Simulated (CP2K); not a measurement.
# GeSiH5Cl (SMILES Cl[SiH2][GeH3]) at PBE/DZVP-MOLOPT-SR-GTH (core potential)

What is the vertical ionisation energy of GeSiH5Cl at PBE/DZVP-MOLOPT-SR-GTH (core potential)? 

Program for the calculation: CP2K 2026.2.

**1. The molecule**

GeSiH5Cl: 8 atoms, total charge 0, spin state singlet. SMILES: `Cl[SiH2][GeH3]`. The coordinates come from a PBE0-D4/def2-TZVP relaxation.

Bond lengths: Cl1–Si2 2.062 Å, Si2–Ge3 2.377 Å, Si2–H4 1.484 Å, Si2–H5 1.484 Å, Ge3–H6 1.536 Å, Ge3–H7 1.538 Å, Ge3–H8 1.536 Å. Some angles: Cl1–Si2–Ge3 109.1°, Cl1–Si2–H4 107.8°, Cl1–Si2–H5 107.8°, Ge3–Si2–H4 111.5°, Ge3–Si2–H5 111.5°, Si2–Ge3–H6 110.0°, Si2–Ge3–H7 109.9°, Si2–Ge3–H8 110.0°, H4–Si2–H5 109.1°, H6–Ge3–H7 108.9°.

**2. A single-point energy at PBE/DZVP-MOLOPT-SR-GTH (core potential)**

gas.inp

```
&GLOBAL
   PROJECT gas
   RUN_TYPE ENERGY
   PRINT_LEVEL MEDIUM
&END GLOBAL

&FORCE_EVAL
   METHOD QUICKSTEP
   &DFT
      BASIS_SET_FILE_NAME BASIS_MOLOPT
      POTENTIAL_FILE_NAME GTH_POTENTIALS
      ! Quickstep
      &QS
         METHOD GPW
         EPS_DEFAULT 1.0E-10
      &END QS
      ! plane-wave cutoff in Ry
      &MGRID
         CUTOFF 400
         REL_CUTOFF 50
         NGRIDS 4
      &END MGRID
      ! no periodic images
      &POISSON
         PERIODIC NONE
         POISSON_SOLVER MULTIPOLE
      &END POISSON
      ! SCF settings
      &SCF
         SCF_GUESS ATOMIC
         EPS_SCF 1.0E-06
         MAX_SCF 100
         ADDED_MOS 10
         &DIAGONALIZATION
            ALGORITHM STANDARD
         &END DIAGONALIZATION
         &MIXING
            METHOD BROYDEN_MIXING
            ALPHA 0.3
            NBUFFER 4
         &END MIXING
      &END SCF
      &XC
         &XC_FUNCTIONAL PBE
         &END XC_FUNCTIONAL
      &END XC
      ! extra output
      &PRINT
         &MOMENTS
            PERIODIC F
            REFERENCE COM
            MAX_MOMENT 1
         &END MOMENTS
         &MO ON
            ENERGIES T
            OCCUPATION_NUMBERS T
            NDIGITS 6
            &EACH
               QS_SCF 0
            &END EACH
            ADD_LAST NUMERIC
         &END MO
         &HIRSHFELD OFF
         &END HIRSHFELD
      &END PRINT
   &END DFT
   &SUBSYS
      ! box in angstrom
      &CELL
         ABC 11.3 10.7 11.2
         PERIODIC NONE
      &END CELL
      &COORD
         UNIT bohr
         Cl    -4.3280397     2.3001746    -0.5869489
         Si    -0.7825356     1.1387490    -1.7137926
         Ge     1.0988757    -1.2513766     1.5924722
         H     -1.0839469    -0.3900395    -4.0455257
         H      0.7194187     3.4311757    -2.3096233
         H      1.3439732     0.3811578     3.9799522
         H      3.7444923    -2.1457840     0.7853702
         H     -0.5378161    -3.5721493     2.1924602
      &END COORD
      &TOPOLOGY
         &CENTER_COORDINATES
         &END CENTER_COORDINATES
      &END TOPOLOGY
      &KIND Cl
         BASIS_SET DZVP-MOLOPT-SR-GTH-q7
         POTENTIAL GTH-PBE-q7
      &END KIND
      &KIND Si
         BASIS_SET DZVP-MOLOPT-SR-GTH-q4
         POTENTIAL GTH-PBE-q4
      &END KIND
      &KIND Ge
         BASIS_SET DZVP-MOLOPT-SR-GTH-q4
         POTENTIAL GTH-PBE-q4
      &END KIND
      &KIND H
         BASIS_SET DZVP-MOLOPT-SR-GTH-q1
         POTENTIAL GTH-PBE-q1
      &END KIND
   &END SUBSYS
&END FORCE_EVAL
```

Launch:

```console
$ OMP_NUM_THREADS=1 cp2k.psmp -i gas.inp > gas.out 2>&1
```

The log of the run, shortened:

```text
CP2K| version string:                                       CP2K version 2026.2
[...]
 GLOBAL| Method name                                                        CP2K
[...]
 GLOBAL| Run type                                                         ENERGY
[...]
 DFT| Spin restricted Kohn-Sham (RKS) calculation                            RKS
 DFT| Multiplicity                                                             1
[...]
 DFT| Charge                                                                   0
[...]
 FUNCTIONAL| PBE:
 QS| Method:                                                                 GPW
[...]
 QS| Density cutoff [a.u.]:                                                200.0
[...]
 QS| Relative density cutoff [a.u.]:                                        25.0
[...]
                             - Atoms:                                          8
[...]
                             - Spherical basis functions:                     64
[...]
 Number of electrons:                                                         20
[...]
     1 NoMix/Diag. 0.30E+00    3.0     1.09030589       -25.0800585272 -2.51E+01
[...]
    19 Broy./Diag. 0.30E+00    5.1     0.00000095       -25.7703398322 -7.68E-06
  *** SCF run converged in    19 steps ***
[...]
  Overlap energy of the core charge distribution:               0.00000191267482
  Self energy of the core charge distribution:                -59.38249422056141
  Core Hamiltonian energy:                                     14.40002815377344
  Hartree energy:                                              26.22645240796244
  Exchange-correlation energy:                                 -7.01432808605907
  Total energy:                                               -25.77033983220978
[...]
                     Mulliken Population Analysis
 #  Atom  Element  Kind  Atomic population                           Net charge
       1     Cl       1          7.151830                             -0.151830
       2     Si       2          4.074201                             -0.074201
       3     Ge       3          4.139760                             -0.139760
       4     H        4          0.936931                              0.063069
       5     H        4          0.936908                              0.063092
       6     H        4          0.919363                              0.080637
       7     H        4          0.921969                              0.078031
       8     H        4          0.919037                              0.080963
 # Total charge                             20.000000                 -0.000000
[...]
  Dipole moment [Debye]
    X=  0.1297698E+01 Y= -0.6313709E+00 Z=  0.3065819E-01  Total=      1.4434640
 ENERGY| Total FORCE_EVAL ( QS ) energy [hartree]            -25.770339832209782
[...]
```

Wall time 88 s (1 thread of Intel Xeon at 2.70GHz, shared host); peak memory 1.5 GiB.

**3. The doublet cation**

gas.inp

```
&FORCE_EVAL
   METHOD Quickstep
   &DFT
      BASIS_SET_FILE_NAME BASIS_MOLOPT
      POTENTIAL_FILE_NAME GTH_POTENTIALS
      CHARGE 1
      MULTIPLICITY 2
      UNRESTRICTED_KOHN_SHAM T
      &QS
         METHOD GPW
         EPS_DEFAULT 1.0E-10
      &END QS
      &MGRID
         CUTOFF 400
         REL_CUTOFF 50
         NGRIDS 4
      &END MGRID
      &POISSON
         PERIODIC NONE
         POISSON_SOLVER MULTIPOLE
      &END POISSON
      &SCF
         SCF_GUESS ATOMIC
         EPS_SCF 1.0E-05
         MAX_SCF 40
         &OT
            MINIMIZER DIIS
            PRECONDITIONER FULL_ALL
         &END OT
         &OUTER_SCF
            EPS_SCF 1.0E-05
            MAX_SCF 2
         &END OUTER_SCF
      &END SCF
      &XC
         &XC_FUNCTIONAL PBE
         &END XC_FUNCTIONAL
      &END XC
      &PRINT
         &MOMENTS
            PERIODIC F
            REFERENCE COM
            MAX_MOMENT 1
         &END MOMENTS
         &MO_CUBES
            NLUMO 2
            NHOMO -1
            WRITE_CUBE F
         &END MO_CUBES
         &HIRSHFELD OFF
         &END HIRSHFELD
      &END PRINT
   &END DFT
   &SUBSYS
      &CELL
         ABC 11.3 10.7 11.2
         PERIODIC NONE
      &END CELL
      &COORD
         Cl    -2.290300     1.217200    -0.310600
         Si    -0.414100     0.602600    -0.906900
         Ge     0.581500    -0.662200     0.842700
         H     -0.573600    -0.206400    -2.140800
         H      0.380700     1.815700    -1.222200
         H      0.711200     0.201700     2.106100
         H      1.981500    -1.135500     0.415600
         H     -0.284600    -1.890300     1.160200
      &END COORD
      &TOPOLOGY
         &CENTER_COORDINATES
         &END CENTER_COORDINATES
      &END TOPOLOGY
      &KIND Cl
         BASIS_SET DZVP-MOLOPT-SR-GTH-q7
         POTENTIAL GTH-PBE-q7
      &END KIND
      &KIND Si
         BASIS_SET DZVP-MOLOPT-SR-GTH-q4
         POTENTIAL GTH-PBE-q4
      &END KIND
      &KIND Ge
         BASIS_SET DZVP-MOLOPT-SR-GTH-q4
         POTENTIAL GTH-PBE-q4
      &END KIND
      &KIND H
         BASIS_SET DZVP-MOLOPT-SR-GTH-q1
         POTENTIAL GTH-PBE-q1
      &END KIND
   &END SUBSYS
&END FORCE_EVAL

&GLOBAL
   PROJECT gas
   RUN_TYPE ENERGY
   PRINT_LEVEL MEDIUM
&END GLOBAL
```

Launch:

```console
$ OMP_NUM_THREADS=1 cp2k.psmp -i gas.inp -o gas.out
```

The log of the run, shortened:

```text
CP2K| version string:                                       CP2K version 2026.2
[...]
 GLOBAL| Method name                                                        CP2K
[...]
 GLOBAL| Run type                                                         ENERGY
[...]
 DFT| Spin unrestricted (spin-polarized) Kohn-Sham calculation               UKS
 DFT| Multiplicity                                                             2
[...]
 DFT| Charge                                                                   1
[...]
 FUNCTIONAL| PBE:
 QS| Method:                                                                 GPW
[...]
 QS| Density cutoff [a.u.]:                                                200.0
[...]
 QS| Relative density cutoff [a.u.]:                                        25.0
[...]
                             - Atoms:                                          8
[...]
                             - Spherical basis functions:                     64
[...]
 Number of electrons:                                                         10
[...]
     1 OT DIIS     0.15E+00   10.8     0.08157646       -24.2605934707 -2.43E+01
[...]
    27 OT DIIS     0.15E+00   10.1     0.00000965       -25.4141464536 -1.69E-07
  *** SCF run converged in    27 steps ***
[...]
  Overlap energy of the core charge distribution:               0.00000191267499
  Self energy of the core charge distribution:                -59.38249422056141
  Core Hamiltonian energy:                                     14.06631738071299
  Hartree energy:                                              26.59166619129051
  Exchange-correlation energy:                                 -6.68963771775485
  Total energy:                                               -25.41414645363778
[...]
  Dipole moment [Debye]
    X=  0.9026067E+00 Y=  0.9883601E-01 Z= -0.1171225E+01  Total=      1.4819703
[...]
 HOMO - LUMO gap [eV] :    0.649085
 ENERGY| Total FORCE_EVAL ( QS ) energy [hartree]            -25.414146453637784
[...]
```

Run time: 6.5 min. Hardware: 1 thread of Intel Xeon at 2.70GHz, shared host; peak memory 1.3 GiB.

**4. Outcome**

At PBE/DZVP-MOLOPT-SR-GTH (core potential):

```
                                          quantity         value
                    singlet GeSiH5Cl: total energy  -25.77034 Eh
                   singlet GeSiH5Cl: dipole moment        1.44 D
                     singlet GeSiH5Cl: HOMO energy      -6.77 eV
                     singlet GeSiH5Cl: LUMO energy      -1.04 eV
                   singlet GeSiH5Cl: HOMO–LUMO gap       5.73 eV
                      doublet cation: total energy  -25.41415 Eh
doublet cation: HOMO energy (highest over α and β)     -13.24 eV
 doublet cation: LUMO energy (lowest over α and β)     -12.59 eV
                              doublet cation: ⟨S²⟩         0.752
vertical ionisation energy (to the doublet cation)      9.693 eV
```

In words: The vertical ionisation energy comes to 9.69 eV (224 kcal/mol). The negative HOMO energy of the first species, 6.77 eV, lies 2.92 eV below that difference.
